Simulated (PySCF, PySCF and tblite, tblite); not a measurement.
# C4H11Se+: a path driven as rotation about a bond, and NMR exchange

Aim: the barrier and rate of rotation about a bond in C4H11Se+ (`CC[Se+](C)C`), and what it does to NMR lines.

Computed with tblite 0.8.0 (tight binding) and PySCF 2.14.0 (DFT, with response routines of our own); each step states its level. Atoms count from 0 throughout.

## 1. The molecule as given

16 atoms, charge 1, multiplicity 1; geometry from: force field or distance geometry start.

Bonds of the start (Å): C0–C1 1.54, C0–H5 1.11, C0–H6 1.11, C0–H7 1.11, C1–H8 1.11, C1–H9 1.10, C1–Se2 1.96, C3–H10 1.12, C3–H11 1.12, C3–H12 1.09, C4–H13 1.12, C4–H14 1.11, C4–H15 1.11, Se2–C3 1.96, Se2–C4 1.96.

## 2. GFN2-xTB relaxation, start minimum

What the job is given:

```
{"job": {"xc": "GFN2-xTB", "basis": "xTB", "kind": "relax"}, "charge": 1, "multiplicity": 1}
C      2.073300    -0.877500     0.002600
C      1.090300     0.299500    -0.084500
Se    -0.486500    -0.071000     1.011900
C     -1.392400    -1.075500    -0.408800
C     -1.354100     1.602600     0.485700
H      1.590300    -1.791400    -0.414500
H      2.977900    -0.639700    -0.588800
H      2.362200    -1.053600     1.063500
H      1.597800     1.202100     0.322700
H      0.817200     0.479600    -1.130300
H     -0.934900    -2.091200    -0.478200
H     -2.467400    -1.201000    -0.137200
H     -1.318100    -0.570400    -1.371600
H     -1.261700     1.770300    -0.618000
H     -2.429700     1.577400     0.758100
H     -0.871900     2.448700     1.025000
```

Command:

```bash
OMP_NUM_THREADS=1 python ens_run.py task.json out
```

The driver reads the study from task.json and runs its stages one after another.

The log of the run:

```text
step      E/eV     max force
  0    -459.64777    1.611
  1    -459.77554    1.158
  2    -459.83236    0.474
  3    -459.83928    0.251
  4    -459.84486    0.148
  5    -459.84805    0.184
  6    -459.85339    0.214
  7    -459.85769    0.189
  8    -459.86236    0.176
  9    -459.86660    0.162
 10    -459.87067    0.173
 11    -459.87394    0.191
 12    -459.87620    0.136
 13    -459.87767    0.087
 14    -459.87877    0.084
 15    -459.87972    0.095
 16    -459.88043    0.082
 17    -459.88080    0.035
 18    -459.88095    0.027
 19    -459.88106    0.027
 20    -459.88117    0.039
 21    -459.88128    0.043
 22    -459.88138    0.035
 23    -459.88147    0.025
 24    -459.88156    0.037
 25    -459.88168    0.036
 26    -459.88181    0.045
 27    -459.88193    0.036
 28    -459.88202    0.025
 29    -459.88209    0.024
 30    -459.88214    0.022
 31    -459.88219    0.021
 32    -459.88222    0.016
 33    -459.88225    0.018
 34    -459.88228    0.015
 35    -459.88232    0.020
 36    -459.88237    0.018
 37    -459.88243    0.028
 38    -459.88250    0.033
 39    -459.88259    0.026
 40    -459.88268    0.026
 41    -459.88277    0.024
 42    -459.88285    0.022
 43    -459.88290    0.019
 44    -459.88294    0.017
 45    -459.88298    0.016
 46    -459.88302    0.017
 47    -459.88306    0.018
 48    -459.88308    0.010
 49    -459.88309    0.009
 50    -459.88310    0.008
 51    -459.88311    0.008
 52    -459.88313    0.007
 53    -459.88314    0.009
 54    -459.88316    0.011
 55    -459.88318    0.015
 56    -459.88323    0.018
 57    -459.88328    0.017
 58    -459.88333    0.017
 59    -459.88337    0.018
 60    -459.88342    0.018
 61    -459.88350    0.023
 62    -459.88362    0.029
 63    -459.88375    0.030
 64    -459.88384    0.021
 65    -459.88388    0.014
 66    -459.88390    0.010
 67    -459.88392    0.007
 68    -459.88393    0.014
 69    -459.88394    0.010
 70    -459.88395    0.010
 71    -459.88397    0.010
 72    -459.88399    0.011
 73    -459.88403    0.014
 74    -459.88409    0.019
 75    -459.88416    0.022
 76    -459.88422    0.020
 77    -459.88427    0.016
 78    -459.88432    0.018
 79    -459.88438    0.018
 80    -459.88445    0.025
 81    -459.88451    0.023
 82    -459.88455    0.014
 83    -459.88457    0.012
 84    -459.88458    0.009
 85    -459.88459    0.008
 86    -459.88460    0.007
 87    -459.88460    0.004
 88    -459.88460    0.004
 89    -459.88461    0.005
 90    -459.88461    0.005
 91    -459.88461    0.008
 92    -459.88462    0.010
 93    -459.88464    0.010
 94    -459.88465    0.008
 95    -459.88466    0.007
 96    -459.88467    0.005
 97    -459.88467    0.005
 98    -459.88468    0.003
 99    -459.88468    0.002
```

Relaxing gained 0.237 eV and moved the atoms by 0.14 Å on average (rms).

## 3. Relaxed scan, rotation

What the job is given:

```
{"job": {"xc": "GFN2-xTB", "basis": "xTB", "coordinate": [["t", [0, 1, 2, 3], 0.16666666666666666], ["t", [0, 1, 2, 4], 0.16666666666666666], ["t", [8, 1, 2, 3], 0.16666666666666666], ["t", [8, 1, 2, 4], 0.16666666666666666], ["t", [9, 1, 2, 3], 0.16666666666666666], ["t", [9, 1, 2, 4], 0.16666666666666666]], "kind": "drive"}, "charge": 1, "multiplicity": 1}
C      2.057535    -0.903353    -0.054299
C      1.183328     0.335693    -0.054627
Se    -0.513898     0.024044     0.897780
C     -1.389498    -1.149857    -0.368575
C     -1.412309     1.678256     0.445543
H      1.599745    -1.720698    -0.607143
H      3.005645    -0.668673    -0.532923
H      2.269474    -1.236980     0.959852
H      1.671254     1.157045     0.474791
H      0.929890     0.656798    -1.067456
H     -0.944891    -2.140573    -0.294364
H     -2.443211    -1.216356    -0.102131
H     -1.278504    -0.757789    -1.378180
H     -1.360891     1.849638    -0.628248
H     -2.450466     1.607405     0.765944
H     -0.930801     2.494344     0.981698
```

The log of the run:

```text
point  coordinate     E/eV
  0     14.100     -459.87389
  1     29.000     -459.84917
  2     44.100     -459.82099
  3     59.200     -459.80660
  4     74.500     -459.81895
  5     89.500     -459.84796
  6    104.300     -459.86427
  7    119.200     -459.86405
```

The highest point is number 3, 1.6 kcal/mol above the first.

## 4. Nudged elastic band, leg 1

Changed since step 3:

```diff
@@ -1,2 +1,2 @@
-{"job": {"xc": "GFN2-xTB", "basis": "xTB", "coordinate": [["t", [0, 1, 2, 3], 0.16666666666666666], ["t", [0, 1, 2, 4], 0.16666666666666666], ["t", [8, 1, 2, 3], 0.16666666666666666], ["t", [8, 1, 2, 4], 0.16666666666666666], ["t", [9, 1, 2, 3], 0.16666666666666666], ["t", [9, 1, 2, 4], 0.16666666666666666]], "kind": "drive"}, "charge": 1, "multiplicity": 1}
+{"job": {"xc": "GFN2-xTB", "basis": "xTB", "kind": "neb"}, "charge": 1, "multiplicity": 1}
 C      2.057535    -0.903353    -0.054299
```

The log of the run:

```text
image   E - E0 / eV
  0       0.0000
  1       0.0248
  2       0.0624
  3       0.0791
  4       0.0521
  5       0.0205
  6       0.0164
```

The highest point is number 3, 1.8 kcal/mol above the first.

## 5. Saddle search, leg 1

What the job is given:

```
{"job": {"xc": "GFN2-xTB", "basis": "xTB", "kind": "saddle"}, "charge": 1, "multiplicity": 1}
C      1.766514    -0.740759    -0.438517
C      1.308721     0.377867     0.472890
Se    -0.576578     0.239723     1.099729
C     -1.256493    -1.273011     0.098991
C     -1.401130     1.642241     0.046030
H      1.179093    -0.794741    -1.351275
H      2.795967    -0.537680    -0.728922
H      1.752169    -1.707160     0.058533
H      1.901725     0.402575     1.389531
H      1.386606     1.348302    -0.021116
H     -0.718427    -2.168192     0.403590
H     -2.308915    -1.385743     0.356535
H     -1.149495    -1.105971    -0.970093
H     -1.157765     1.506808    -1.006699
H     -2.479230     1.587973     0.192339
H     -1.042760     2.607770     0.398453
```

The log of the run:

```text
step      E/eV     max force
  0    -459.80553   0.0367
  1    -459.80717   0.0604
  2    -459.80738   0.0051
  3    -459.80736   0.0024
lowest wavenumbers (cm-1): -81.9 144.1 170.0 189.3 210.5 214.4
```

Point group C1; 1 imaginary mode, 82i cm⁻¹, carried by C0, C1, C4, H5. Steps downhill from it reached both ends.

## 6. Shieldings, start: PBE0/pcSseg-1

What the job is given:

```
{"job": {"kind": "nmr", "xc": "PBE0", "basis": "pcSseg-1", "pop": false}, "charge": 1, "multiplicity": 1}
C      2.057535    -0.903353    -0.054299
C      1.183328     0.335693    -0.054627
Se    -0.513898     0.024044     0.897780
C     -1.389498    -1.149857    -0.368575
C     -1.412309     1.678256     0.445543
H      1.599745    -1.720698    -0.607143
H      3.005645    -0.668673    -0.532923
H      2.269474    -1.236980     0.959852
H      1.671254     1.157045     0.474791
H      0.929890     0.656798    -1.067456
H     -0.944891    -2.140573    -0.294364
H     -2.443211    -1.216356    -0.102131
H     -1.278504    -0.757789    -1.378180
H     -1.360891     1.849638    -0.628248
H     -2.450466     1.607405     0.765944
H     -0.930801     2.494344     0.981698
```

The log of the run:

```text
coarse grid: 55248 points
cycle   1  E = -2559.5210736517  dE = -5.159e-01  |g| = 8.349e-01  |ddm| = 3.472e+00
cycle   2  E = -2559.4982664731  dE =  2.281e-02  |g| = 7.782e-01  |ddm| = 1.136e+00
cycle   3  E = -2559.5769708625  dE = -7.870e-02  |g| = 1.218e-01  |ddm| = 7.540e-01
cycle   4  E = -2559.5796213172  dE = -2.650e-03  |g| = 2.935e-02  |ddm| = 1.312e-01
cycle   5  E = -2559.5798485344  dE = -2.272e-04  |g| = 3.967e-03  |ddm| = 2.566e-02
cycle   6  E = -2559.5798517987  dE = -3.264e-06  |g| = 1.720e-03  |ddm| = 4.670e-03
final grid: 117000 points
cycle   7  E = -2559.5798527695  dE =  4.175e-07  |g| = 2.201e-03  |ddm| = 3.504e-03
cycle   8  E = -2559.5798516581  dE =  1.111e-06  |g| = 3.016e-03  |ddm| = 4.249e-03
cycle   9  E = -2559.5798540682  dE = -2.410e-06  |g| = 1.725e-04  |ddm| = 2.439e-03
cycle  10  E = -2559.5798540753  dE = -7.100e-09  |g| = 3.058e-05  |ddm| = 1.616e-04
cycle  11  E = -2559.5798540755  dE = -1.828e-10  |g| = 2.821e-06  |ddm| = 2.524e-05
converged SCF energy = -2559.5798540755

GIAO shielding tensors (ppm)
atom      isotropic    diamagn.    paramagn.     s11        s22        s33       span
  0 C      174.782     247.338     -72.556    162.772    172.874    188.701     25.929
  1 C      135.841     252.794    -116.953    100.782    131.560    175.181     74.400
  2 Se    1493.145    3001.167   -1508.022   1315.524   1534.686   1629.224    313.700
  3 C      161.528     251.181     -89.654    143.136    149.123    192.324     49.189
  4 C      159.327     250.024     -90.697    142.472    144.383    191.127     48.655
  5 H       30.151      30.009       0.143     24.535     29.909     36.011     11.476
  6 H       29.413      26.800       2.613     24.248     25.701     38.290     14.042
  7 H       30.028      28.886       1.142     24.898     28.163     37.022     12.124
  8 H       28.087      31.110      -3.023     22.156     27.049     35.057     12.901
  9 H       28.677      32.594      -3.917     23.132     28.285     34.613     11.481
 10 H       28.640      29.491      -0.851     22.879     25.753     37.289     14.409
 11 H       28.792      28.640       0.152     23.239     25.298     37.839     14.600
 12 H       29.352      30.762      -1.410     24.432     26.461     37.165     12.733
 13 H       29.183      30.112      -0.929     23.930     26.737     36.882     12.952
 14 H       28.806      28.041       0.765     23.150     25.197     38.071     14.921
 15 H       28.765      28.635       0.131     23.166     25.223     37.906     14.740
```

Run time: 18 s. Hardware: 1 thread of Intel Xeon at 2.80GHz, shared host; peak memory 0.71 GiB.

In short: HOMO -13.81 eV, LUMO -5.06 eV.

(Part 1 of 2 ends here.)
